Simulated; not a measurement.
C₂H₇BFP, SMILES C=C[B@@H-](F)[PH3+], a ladder of methods at one geometry

Run with an electronic-structure code through its Python package.

`c2h7bfp.xyz`
```text
12

C    -1.50320    0.99720    0.51670
C    -1.17970   -0.27970    0.29350
B     0.00110   -0.69000   -0.67590
F    -0.20390   -0.09480   -1.98780
P     1.66590   -0.11580    0.02980
H    -0.95780    1.80850    0.04300
H    -2.32570    1.23880    1.18200
H    -1.75330   -1.06550    0.77500
H     0.02250   -1.87600   -0.78770
H     2.71250   -0.71220   -0.69850
H     1.75930   -0.49560    1.38210
H     1.76250    1.28490   -0.07230
```

`methods_c2h7bfp.py`:
```python
# -*- coding: utf-8 -*-
"""C2H7BFP at several levels of theory."""

from pathlib import Path

import dft as az
import numpy as np

BASIS = "def2-SVP"

system = az.Crystal.molecule_from_extxyz("c2h7bfp.xyz")

job = system.calculation().basis(gaussian=BASIS)

print("functional    E (Ha)        dipole (D)   HOMO (eV)  LUMO (eV)")
for name in ["hf", "b3lyp", "cam_b3lyp", "pbe"]:
    report = job.functional(name).forces().orbitals().run(threads=1, backend="cpu", runs_dir="runs").report
    lines = Path(report["orbitals_path"]).read_text().splitlines()
    field_of = lambda key: [line.split("=")[1].strip() for line in lines if line.startswith(key)]
    orbitals = [(27.211386 * float(e), s, float(n)) for e, s, n in zip(field_of("Ene="), field_of("Spin="), field_of("Occup="))]
    homo = max(e for e, _, n in orbitals if n > 0.5)
    lumo = min(e for e, _, n in orbitals if n < 0.5)
    dipole = 4.803205 * np.linalg.norm(report["charge_distribution"]["dipole_moment_e_ang"])
    print(f"{name:10s} {report['free_energy_ev'] / 27.211386246:14.6f} {dipole:9.3f} {homo:11.3f} {lumo:10.3f}")
```

`python methods_c2h7bfp.py` gives:
```text
functional    E (Ha)        dipole (D)   HOMO (eV)  LUMO (eV)
hf            -544.393035     6.292      -9.397      3.305
b3lyp         -546.219947     5.734      -6.651     -0.299
cam_b3lyp     -546.106362     5.882      -8.219      1.021
pbe           -545.778506     5.465      -5.623     -0.906
```

Notes:
- Total energies depend on the basis set; only differences at equal settings carry meaning.
- The geometry is a force-field or estimated start, not a minimum of this method, and the basis set is short of its limit. A lower total doesn't mark the better method: functionals have no common bound, and MP2 and coupled cluster aren't variational.
- b3lyp holds the VWN-RPA fit, as in Gaussian; the form of ORCA and Turbomole is b3lyp5.
- Levels such as HOMO and LUMO are orbital energies: with these approximate functionals they aren't the ionisation energy and electron affinity, and their gap isn't the fundamental gap.
- Timing: 12 s on 1 thread of Intel(R) Xeon(R) Processor @ 2.30GHz, with other jobs on the host, peak memory 0.36 GiB.
